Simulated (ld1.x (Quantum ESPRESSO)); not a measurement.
# Pseudopotential generation for I: TM, PBE

Aim: build the potential from the settings below, then test how well it stands in for the atom: other configurations, scattering, ghost states and the plane-wave cutoff that it needs.

Program: ld1.x (Quantum ESPRESSO) 7.5. Reference atom: PBE, scalar-relativistic, spherical and spin-unpolarised. All values are calculated.

## Step 1: Settings

Typed settings, in words:

```json
{"element": "iodine (I, Z = 53)", "type": "norm-conserving Troullier–Martins (Kleinman–Bylander form)", "frozen core": "[Kr]", "valence charge": "17", "reference configuration": "4d10 5s2 5p5", "partial waves": "5p (bound): rc 1.65 bohr; 4d (bound): rc 1.15 bohr; 5s (bound): rc 1.50 bohr", "local potential": "the s channel", "core correction": "Bessel-smoothed model core inside 1.05 bohr"}
```

The nodes and maxima of the atom's own shells, from an earlier all-electron run, set the scale for the radii.

All-electron outer shells of the reference configuration (PBE, scalar-relativistic, ld1.x):

```tsv
shell	level (eV)	outermost node (bohr)	outermost maximum (bohr)
4s	-180.60	0.37	0.68
4p	-127.57	0.37	0.72
4d	-50.28	0.35	0.78
5s	-17.41	0.88	1.70
5p	-7.09	0.96	2.02
```

## Step 2: The generation run

I.in

```
 &input
   title='I', zed=53., rel=1, dft='PBE', iswitch=3,
   config='[Kr] 4d10 5s2 5p5',
   nld=3, rlderiv=1.80, eminld=-6.0, emaxld=5.0, deld=0.02
 /
 &inputp
   pseudotype=2, tm=.true., lloc=0,
   nlcc=.true., new_core_ps=.true., rcore=1.05,
   file_pseudopw='I.UPF', file_wfcaegen='ae.wfc', file_wfcncgen='nc.wfc', file_beta='beta', file_chi='chi'
 /
3
5P  2  1   5.00   0.00  1.65  1.65  0.0
4D  3  2  10.00   0.00  1.15  1.15  0.0
5S  1  0   2.00   0.00  1.50  1.50  0.0
 &test
   configts(1)='4d10 5s2 5p5'
 /
```

The run is started by

```bash
$ ld1.x < I.in > I.out
```

The output, I.out (without the banner and most projector matrices):

```text
     Program LD1 v.7.5
     --------------------------- All-electron run ----------------------------

     I
     scalar relativistic calculation

     atomic number is 53.00
     dft =PBE   lsd =0 sic =0 latt =0  beta=0.20 tr2=1.0E-14
     Exchange-correlation= PBE
                           (   1   4   3   4   0   0   0)
     mesh =1247 r(mesh) =  99.95380 a.u. xmin = -7.00 dx = 0.01250
     1 Ry =  13.60569312 eV, c = 137.03599908

     n l     nl                  e(Ry)          e(Ha)          e(eV)
     1 0     1S 1( 2.00)     -2424.3583     -1212.1792    -32985.0753
     2 0     2S 1( 2.00)      -374.5694      -187.2847     -5096.2757
     2 1     2P 1( 6.00)      -336.1798      -168.0899     -4573.9590
     3 0     3S 1( 2.00)       -75.5998       -37.7999     -1028.5883
     3 1     3P 1( 6.00)       -63.1611       -31.5805      -859.3504
     4 0     4S 1( 2.00)       -13.2735        -6.6367      -180.5947
     4 1     4P 1( 6.00)        -9.3762        -4.6881      -127.5694
     3 2     3D 1(10.00)       -44.5378       -22.2689      -605.9680
     4 2     4D 1(10.00)        -3.6954        -1.8477       -50.2791
     5 0     5S 1( 2.00)        -1.2794        -0.6397       -17.4072
     5 1     5P 1( 5.00)        -0.5208        -0.2604        -7.0858

     final scf error:  6.9E-15 reached in  24 iterations

     Etot =  -14232.800439 Ry,   -7116.400219 Ha, -193647.115053 eV

     Ekin =   14939.887313 Ry,    7469.943657 Ha,  203267.522078 eV
     Encl =  -34438.631382 Ry,  -17219.315691 Ha, -468561.450163 eV
     Eh   =    5627.968328 Ry,    2813.984164 Ha,   76572.409982 eV
     Exc  =    -362.024698 Ry,    -181.012349 Ha,   -4925.596949 eV

     normalization and overlap integrals

     s(1S/1S) =  1.000000  <r> =   0.0272  <r2> =    0.0010  r(max) =   0.0175
     s(2S/2S) =  1.000000  <r> =   0.1172  <r2> =    0.0162  r(max) =   0.0995
     s(2P/2P) =  1.000000  <r> =   0.1025  <r2> =    0.0128  r(max) =   0.0794
     s(3S/3S) =  1.000000  <r> =   0.3141  <r2> =    0.1127  r(max) =   0.2843
     s(3P/3P) =  1.000000  <r> =   0.3121  <r2> =    0.1130  r(max) =   0.2807
     s(4S/4S) =  1.000000  <r> =   0.7400  <r2> =    0.6185  r(max) =   0.6820
     s(4P/4P) =  1.000000  <r> =   0.7920  <r2> =    0.7147  r(max) =   0.7169
     s(3D/3D) =  1.000000  <r> =   0.2886  <r2> =    0.0986  r(max) =   0.2327
     s(4D/4D) =  1.000000  <r> =   0.9213  <r2> =    0.9944  r(max) =   0.7825
     s(5S/5S) =  1.000000  <r> =   1.9657  <r2> =    4.3827  r(max) =   1.6984
     s(5P/5P) =  1.000000  <r> =   2.4752  <r2> =    7.0926  r(max) =   2.0233

     ------------------------ End of All-electron run ------------------------

     --------------------- Generating NC pseudopotential ---------------------

      Generating local pot.: lloc=0, matching radius rcloc =   1.5000

      Computing core charge for nlcc:

       r > 1.06 : true rho core
      Core charge pseudized with two Bessel functions
      Integrated core pseudo-charge :  12.58

      Wfc   5P  rcut= 1.657  Using Troullier-Martins method

      Wfc   4D  rcut= 1.138  Using Troullier-Martins method

     ------------------- End of pseudopotential generation -------------------

     [... the all-electron block is printed once more ...]


     Computing logarithmic derivative in   1.79675
     Computing logarithmic derivative in   1.79675
     Computing the partial wave expansion
       no projector for channel:   0
     R is outside the sphere for l=    1 j= 0.00
     R is outside the sphere for l=    2 j= 0.00

     ---------------------- Testing the pseudopotential ----------------------

     I
     scalar relativistic calculation

     atomic number is 53.00   valence charge is 17.00
     dft =PBE   lsd =0 sic =0 latt =0  beta=0.20 tr2=1.0E-14
     mesh =1247 r(mesh) =  99.95380 xmin = -7.00 dx = 0.01250

     n l     nl             e AE (Ry)        e PS (Ry)    De AE-PS (Ry)
     3 2     4D   1(10.00)       -3.69545       -3.69550        0.00005
     1 0     5S   1( 2.00)       -1.27940       -1.27941        0.00000
     2 1     5P   1( 5.00)       -0.52079       -0.52079       -0.00001

     eps = 9.5E-15  iter = 11

     Etot =  -14232.800439 Ry,   -7116.400219 Ha, -193647.115053 eV
     Etotps =  -251.801591 Ry,    -125.900795 Ha,   -3425.935171 eV

     Ekin =     143.391177 Ry,      71.695589 Ha,    1950.936354 eV
     Encl =    -341.868525 Ry,    -170.934262 Ha,   -4651.358238 eV
     Ehrt =     183.816807 Ry,      91.908404 Ha,    2500.955072 eV
     Ecxc =     -60.303474 Ry,     -30.151737 Ha,    -820.470563 eV
     (Ecc =     -29.788695 Ry,     -14.894347 Ha,    -405.295836 eV)
     Epseu=    -176.837576 Ry,     -88.418788 Ha,   -2405.997796 eV

     ---------------------- End of pseudopotential test ----------------------
```

Run time: 2.6 s. Hardware: 1 thread of AMD EPYC 9R14, shared host. This counts the later configuration tests of the new file too.

All-electron and pseudo partial waves u(r) = r·R(r), from the program's wave files:

```csv
r (bohr),5p AE,5p PS,5s AE,5s PS
0.082,-0.1164,0.0036,-0.1857,0.0280
0.165,0.1416,0.0143,0.1401,0.0562
0.248,0.2068,0.0314,0.2722,0.0841
0.330,0.0722,0.0533,0.0907,0.1115
0.413,-0.1152,0.0789,-0.1708,0.1391
0.495,-0.2579,0.1061,-0.3548,0.1665
0.578,-0.3278,0.1343,-0.4214,0.1950
0.660,-0.3264,0.1620,-0.3817,0.2249
0.742,-0.2715,0.1893,-0.2694,0.2583
0.825,-0.1809,0.2171,-0.1154,0.2973
0.908,-0.0718,0.2462,0.0527,0.3438
0.990,0.0419,0.2779,0.2147,0.3985
1.072,0.1533,0.3139,0.3620,0.4625
1.155,0.2584,0.3560,0.4906,0.5351
1.238,0.3529,0.4042,0.5963,0.6108
1.320,0.4345,0.4567,0.6787,0.6815
1.402,0.5040,0.5110,0.7404,0.7406
1.485,0.5626,0.5638,0.7842,0.7842
1.568,0.6099,0.6100,0.8116,0.8116
1.650,0.6466,0.6466,0.8249,0.8249
1.733,0.6745,0.6745,0.8266,0.8266
1.815,0.6939,0.6939,0.8189,0.8189
1.898,0.7063,0.7063,0.8033,0.8033
1.980,0.7122,0.7122,0.7818,0.7818
2.062,0.7128,0.7128,0.7558,0.7558
2.145,0.7088,0.7088,0.7260,0.7260
```

(Part 1 of 2 ends here.)
